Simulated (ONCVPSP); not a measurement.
**Pseudopotential generation for fluorine: ONCV, LDA (Perdew-Wang 92)**

Task: generate the file, and judge it by its errors in other configurations, its logarithmic derivatives, its ghosts and its cutoff.

Program: ONCVPSP 4.0.1.1 (patched build). Reference atom: LDA (Perdew-Wang 92), scalar-relativistic, spherical and spin-unpolarised. All values are calculated.

**1. The design**

The settings as typed:

* element: fluorine (F, Z = 9)
* type: optimised norm-conserving Vanderbilt (ONCV)
* frozen core: [He]
* valence charge: 7
* reference configuration: 2s2 2p3 (charge +2)
* partial waves: 2s: rc 0.80 bohr, ncon 3, nbas 8, qcut 9.1 1/bohr, 2 projectors, debl 1.5 Ha; 2p: rc 1.45 bohr, ncon 3, nbas 7, qcut 11.9 1/bohr, 1 projector; d scattering state at 0.05 Ha: rc 1.10 bohr, ncon 5, nbas 10, qcut 9.7 1/bohr, 2 projectors, debl 3.7 Ha
* local potential: polynomial inside 0.50 bohr (lpopt 2, dvloc0 -1 Ha)
* core correction: polynomial model core, fcfact 0.25

**2. Generation**

F.dat reads:

```
# ATOM AND REFERENCE CONFIGURATION
# atsym  z   nc   nv     iexc    psfile
  F 9.00    1    2  -001012      upf
#
#   n    l    f
    1    0    2.00
    2    0    2.00
    2    1    3.00
#
# PSEUDOPOTENTIAL AND OPTIMIZATION
# lmax
    2
#
#   l,   rc,      ep,       ncon, nbas, qcut
    0    0.80    0.00    3    8    9.10
    1    1.45    0.00    3    7   11.90
    2    1.10    0.05    5   10    9.70
#
# LOCAL POTENTIAL
# lloc, lpopt,  rc(5),   dvloc0
    4    2    0.50   -1.00
#
# VANDERBILT-KLEINMAN-BYLANDER PROJECTORs
# l, nproj, debl
    0    2    1.50
    1    1    0.90
    2    2    3.70
#
# MODEL CORE CHARGE
# icmod, fcfact, rcfact
    1    0.25    0.00
#
# LOG DERIVATIVE ANALYSIS
# epsh1, epsh2, depsh
   -4.00    5.00    0.02
#
# OUTPUT GRID
# rlmax, drl
    6.00    0.01
#
# TEST CONFIGURATIONS
# ncnf
    4
# nvcnf
#   n    l    f
    2
    2    0    2.00
    2    1    5.00
#
    2
    2    0    2.00
    2    1    4.00
#
    2
    2    0    2.00
    2    1    2.00
#
    2
    2    0    1.00
    2    1    6.00
#
```

On the command line:

```console
$ oncvpsp.x < F.dat > F.out
```

What the program wrote to F.out (without the consistency checks and plot data):

```text
ONCVPSP  (Optimized Norm-Conservinng Vanderbilt PSeudopotential)
scalar-relativistic version 4.0.1.1, modified

#   n    l    f        energy (Ha)
    1    0    2.00    -2.5936031E+01
    2    0    2.00    -2.4847637E+00
    2    1    3.00    -1.8051411E+00

Reference configufation results
  iterations    23
  all-electron total energy (Ha)   -9.70546157D+01

Begin loop to  construct optimized pseudo wave functions
and semi-local pseudopoentials for all angular momenta

WARNING wellstate: negative energy specified for n= 3 l=  0
WARNING scattering state with energy  0.25000000
WARNING will be used for the first projector

   Wellstate for l =  0  n =  4
     eigenvalue =   0.2500
     asymptotic potential =   0.7500
     half-point radius =  4.0949

Calculating optimized projector #   1

 for l=   0

    Fraction of norm inside rc  0.432032
    Optimizing pswf for qcut=   9.12 a_B^-1,  ecut=  41.59 Ha
    Residual kinetic energy error=  1.00D-03 Ha

    Energy error per electron        Cutoff
         Ha          eV             Ha
         0.01000     0.27211       28.69
         0.00100     0.02721       41.67
         0.00010     0.00272      274.48
         0.00001     0.00027      498.63

Calculating optimized projector #   2

 for l=   0

    Fraction of norm inside rc  0.028866
    Optimizing pswf for qcut=   9.12 a_B^-1,  ecut=  41.59 Ha
    Residual kinetic energy error=  1.60D-04 Ha

    Energy error per electron        Cutoff
         Ha          eV             Ha
         0.01000     0.27211        9.68
         0.00100     0.02721       32.22
         0.00010     0.00272       44.39
         0.00001     0.00027      143.93

Calculating optimized projector #   1

 for l=   1

    Fraction of norm inside rc  0.885739
    Optimizing pswf for qcut=  11.91 a_B^-1,  ecut=  70.87 Ha
    Residual kinetic energy error=  2.54D-09 Ha

    Energy error per electron        Cutoff
         Ha          eV             Ha
         0.01000     0.27211       32.49
         0.00100     0.02721       41.56
         0.00010     0.00272       48.94
         0.00001     0.00027       55.52

   Wellstate for l =  2  n =  3
     eigenvalue =   0.0500
     asymptotic potential =   0.5500
     half-point radius =  2.3698

   Wellstate for l =  2  n =  5
     eigenvalue =   3.7500
     asymptotic potential =   4.2500
     half-point radius =  2.6013

Calculating optimized projector #   1

 for l=   2

    Fraction of norm inside rc  0.044998
    Optimizing pswf for qcut=   9.72 a_B^-1,  ecut=  47.21 Ha
    Residual kinetic energy error=  9.41D-06 Ha

    Energy error per electron        Cutoff
         Ha          eV             Ha
         0.01000     0.27211       10.90
         0.00100     0.02721       23.26
         0.00010     0.00272       35.71
         0.00001     0.00027       47.12

Calculating optimized projector #   2

 for l=   2

    Fraction of norm inside rc  0.073289
    Optimizing pswf for qcut=   9.72 a_B^-1,  ecut=  47.21 Ha
    Residual kinetic energy error=  1.18D-04 Ha

    Energy error per electron        Cutoff
         Ha          eV             Ha
         0.01000     0.27211       22.73
         0.00100     0.02721       36.20
         0.00010     0.00272       47.98
         0.00001     0.00027       86.88

Construct Vanderbilt / Kleinmman-Bylander projectors

B matrix Hermiticity error, ll=   0
   1   2   -1.3560E-04

  Orthonormal projector coefficients  1.6388E+01  3.3459E+00

B matrix Hermiticity error, ll=   2
   1   2   -5.6698E-05

  Orthonormal projector coefficients -5.5992E+00 -3.5432E+00

Model core correction analysis
  based on d2Exc/dn_idn_j

d2excae - all-electron derivatives

   -6.635439D-02   -6.158560D-02
   -6.158706D-02   -6.432107D-02

d2excps - pseudofunction derivatives with no core correction

   -6.746339D-02   -6.739325D-02
   -6.739311D-02   -6.885169D-02

rms 2nd derivative error    4.722167E-03

Polynomial model core charge

d2excps - pseudofunction derivatives with core correction

   -6.429058D-02   -6.426326D-02
   -6.426337D-02   -6.548002D-02

rms 2nd derivative error    2.232431E-03

Pseudoatom total energy  -21.838734

Diagnostic tests using Vanderbilt-Kleinman-Bylander pseudopotentials
  1 or more projectors used as specified by nproj input data

   l    rcore       rmatch      e in        delta e   norm test  slope test

   0   0.8037126   0.8281151  -2.4847637   0.0001407   1.0000994   1.0006374
   0   0.8037126   0.8281151   0.2500000   0.0003274   1.0002785   1.0002785

   1   1.4531180   1.4972378  -1.8051411  -0.0000041   0.9999945   1.0000049

   2   1.1035545   1.1370608   0.0500000   0.0000249   1.0000799   1.0000799
   2   1.1035545   1.1370608   3.7500000   0.0000048   1.0002566   1.0002566

 Testing for bound ghosts
   n   l    E NL Schr. Eq   E Basis Diag.   E Cutoff

   1   0       -2.484623       -2.460066    403.91

   2   1       -1.805145       -1.804907     73.45

   3   2       -0.275825        0.142035    452.63

 Testing for highly-localized positive-energy ghosts
       l    <radius>/rc     E Basis Diag.   E Cutoff

Test configuration 0

   n   l     f        eae           eps        diff
   1   0  2.0000  -25.93603064
   2   0  2.0000   -2.48476370   -2.48462303    1.41D-04
   2   1  3.0000   -1.80514109   -1.80514518   -4.09D-06

    Total energies and differences
      AE_ref= -9.70546157D+01  AE_tst= -9.70546157D+01  dif=  0.00D+00
      PS_ref= -2.18387338D+01  PS_tst= -2.18387338D+01  dif= -7.11D-15
      PSP excitation error=  7.11D-15

Test configuration 1

   n   l     f        eae           eps        diff
   1   0  2.0000  -24.21580463
   2   0  2.0000   -1.08958287   -1.08329571    6.29D-03
   2   1  5.0000   -0.41509348   -0.41694269   -1.85D-03

    Total energies and differences
      AE_ref= -9.70546157D+01  AE_tst= -9.91888721D+01  dif= -2.13D+00
      PS_ref= -2.18387338D+01  PS_tst= -2.39786405D+01  dif= -2.14D+00
      PSP excitation error=  5.65D-03

Test configuration 2

   n   l     f        eae           eps        diff
   1   0  2.0000  -24.97733168
   2   0  2.0000   -1.73003278   -1.72758317    2.45D-03
   2   1  4.0000   -1.04586209   -1.04953799   -3.68D-03

    Total energies and differences
      AE_ref= -9.70546157D+01  AE_tst= -9.84701333D+01  dif= -1.42D+00
      PS_ref= -2.18387338D+01  PS_tst= -2.32568658D+01  dif= -1.42D+00
      PSP excitation error=  2.61D-03

Test configuration 3

   n   l     f        eae           eps        diff
   1   0  2.0000  -27.07676834
   2   0  2.0000   -3.33555757   -3.33236203    3.20D-03
   2   1  2.0000   -2.67718527   -2.66158291    1.56D-02

    Total energies and differences
      AE_ref= -9.70546157D+01  AE_tst= -9.48224572D+01  dif=  2.23D+00
      PS_ref= -2.18387338D+01  PS_tst= -1.96129984D+01  dif=  2.23D+00
      PSP excitation error=  6.42D-03

Test configuration 4

   n   l     f        eae           eps        diff
   1   0  2.0000  -24.23519397
   2   0  1.0000   -1.10735892   -1.09955364    7.81D-03
   2   1  6.0000   -0.43007499   -0.43248672   -2.41D-03

    Total energies and differences
      AE_ref= -9.70546157D+01  AE_tst= -9.85129859D+01  dif= -1.46D+00
      PS_ref= -2.18387338D+01  PS_tst= -2.33119246D+01  dif= -1.47D+00
      PSP excitation error=  1.48D-02
```

Run time: 2.7 s. Hardware: 1 thread of Intel Xeon 6975P-C, shared host.

The projector energies used in the s channel were -2.485, 0.250 Ha; the program set a typed value aside.

All-electron and pseudo partial waves u(r) = r·R(r), from the program's wave files:

```tsv
r (bohr)	2s AE	2s PS	2p AE	2p PS
0.072	-0.4768	0.1062	0.0955	0.0376
0.145	-0.3969	0.2211	0.2870	0.1459
0.217	-0.1172	0.3438	0.4865	0.3045
0.290	0.2049	0.4770	0.6639	0.4926
0.362	0.4906	0.6141	0.8022	0.6786
0.435	0.7217	0.7508	0.9034	0.8437
0.507	0.8876	0.8713	0.9680	0.9677
0.580	0.9975	0.9695	1.0027	1.0462
0.652	1.0576	1.0388	1.0123	1.0785
0.725	1.0794	1.0746	1.0025	1.0728
0.798	1.0710	1.0709	0.9777	1.0393
0.870	1.0410	1.0409	0.9426	0.9892
0.942	0.9958	0.9957	0.9000	0.9311
1.015	0.9397	0.9397	0.8520	0.8700
1.088	0.8776	0.8775	0.8010	0.8100
1.160	0.8133	0.8133	0.7495	0.7532
1.232	0.7484	0.7484	0.6978	0.6991
1.305	0.6837	0.6836	0.6464	0.6466
1.378	0.6212	0.6212	0.5964	0.5964
1.450	0.5626	0.5626	0.5491	0.5491
1.522	0.5075	0.5075	0.5041	0.5041
1.595	0.4555	0.4555	0.4610	0.4610
1.668	0.4075	0.4075	0.4205	0.4205
1.740	0.3641	0.3641	0.3832	0.3832
1.812	0.3245	0.3245	0.3485	0.3485
1.885	0.2881	0.2881	0.3160	0.3160
```

Densities times 4π (e/bohr³); a dash where the program caps the true core:

```tsv
r (bohr)	pseudo valence	true core	model core
0.072	5.171	–	88.33
0.217	10.93	–	55.38
0.362	16.3	10.67	10.57
0.507	16.83	0.9977	0.9977
0.652	13.29	0.09746	0.09746
0.798	8.691	0.009592	0.009592
0.942	5.166	0.001001	0.001001
1.088	2.964	0.0001033	0.0001033
1.232	1.704	1.118e-05	1.118e-05
1.378	0.9685	1.181e-06	1.181e-06
1.522	0.5517	1e-07	1e-07
1.668	0.31	0	0
1.812	0.1752	0	0
```

**3. Transferability, from the output's test configurations**

The tests as a table, with energies relative to 2s2 2p3.

| valence configuration | charge | ΔE all-electron (eV) | error AE − PS (meV) |
| --- | --- | --- | --- |
| 2s2 2p5 | 0 | -58.076 | +154 |
| 2s2 2p4 | +1 | -38.518 | +71 |
| 2s2 2p2 | +3 | 60.740 | +175 |
| 2s1 2p6 | 0 | -39.685 | +403 |

**4. Does it scatter like the atom?**

Taken from the files of the generation run. The phase is arctan(r·R′/R) of the radial function R, unwrapped, with energies in Ha. A pole is an energy at which the radial function vanishes at the test radius. The pseudo phase is shifted by a multiple of π to meet the all-electron one at the reference energy. Levels narrower than the energy grid can be missing from the poles. The last column is the largest difference on the grid between −0.5 and +0.5 Ha.

| channel | radius (bohr) | reference (Ha) | poles AE | poles PS | window around the reference with phases within 0.05 rad (Ha) | largest difference near zero (rad) |
| --- | --- | --- | --- | --- | --- | --- |
| s | 0.81 | -2.48 | 4.92 | 4.92 | the whole range | 0.000 |
| p | 1.47 | -1.81 | -1.28 | -1.28 | below 0.3 | 0.053 |
| d | 1.12 | 0.05 | none | none | the whole range | 0.000 |

Phases (rad) along the scan:

```tsv
E (Ha)	p AE	p PS	d AE	d PS
-3.98	1.116	1.118	1.143	1.143
-3.50	1.017	1.020	1.110	1.110
-3.02	0.821	0.825	1.070	1.070
-2.54	0.288	0.295	1.021	1.021
-2.06	-0.844	-0.843	0.959	0.959
-1.58	-1.412	-1.412	0.879	0.879
-1.10	-1.644	-1.641	0.773	0.773
-0.62	-1.800	-1.790	0.629	0.629
-0.14	-1.957	-1.935	0.430	0.430
0.34	-2.178	-2.124	0.167	0.167
0.82	-2.571	-2.437	-0.148	-0.148
1.30	-3.243	-2.987	-0.464	-0.464
1.78	-3.855	-3.631	-0.730	-0.729
2.26	-4.182	-4.042	-0.930	-0.930
2.74	-4.356	-4.262	-1.077	-1.077
3.22	-4.460	-4.390	-1.185	-1.185
3.70	-4.532	-4.474	-1.268	-1.268
4.18	-4.584	-4.533	-1.333	-1.333
4.66	-4.625	-4.578	-1.386	-1.386
```

**5. Convergence and ghost test**

Read off the output, the cutoffs (Ha) at which the residual kinetic energy of the hardest occupied pseudo-wave falls to 1 and 0.1 mHa per electron: 42 Ha and 274 Ha.

The program's own ghost test: no bound ghost flagged; no localised positive-energy state flagged.

Cutoff (Ha) at which the first wave of each channel reaches a given error (Ha per electron):

```tsv
error	s	p	d
1.0e-02	28.7	32.5	10.9
3.2e-03	35.1	37.1	16.8
1.0e-03	41.7	41.6	23.3
3.2e-04	111.2	45.3	29.7
1.0e-04	274.5	48.9	35.7
3.2e-05	329.7	52.2	41.2
1.0e-05	498.6	55.5	47.1
```

**6. What came out**

| quantity | value |
| --- | --- |
| cutoffs for 1 and 0.1 mHa per electron, occupied waves | 42 Ha and 274 Ha |
| bound ghosts | none found |
| GHOST(+) flags | none at low energy |
| largest test error (AE − PS) | +403 meV, for 2s1 2p6 |
| largest phase difference near zero energy, channels read | 0.053 rad |
| rms error of d²Exc/dn², without and with the model core | 4.72 and 2.23 mHa |
| projector energies reset by the program | s: -2.485, 0.250 Ha |

In words: By total energies transferability is poor: the largest error is 403 meV on 39.7 eV, for 2s1 2p6. It counts as hard, with 42 Ha needed at the looser tolerance. The tighter tolerance needs 274 Ha, and converged work needs a cutoff nearer that. The program's ghost test flags no bound state. Of the channels read, p scatters worst near zero energy, by up to 0.05 rad (at the energies tabulated). These are tests on the free atom; a crystal test is still owed.
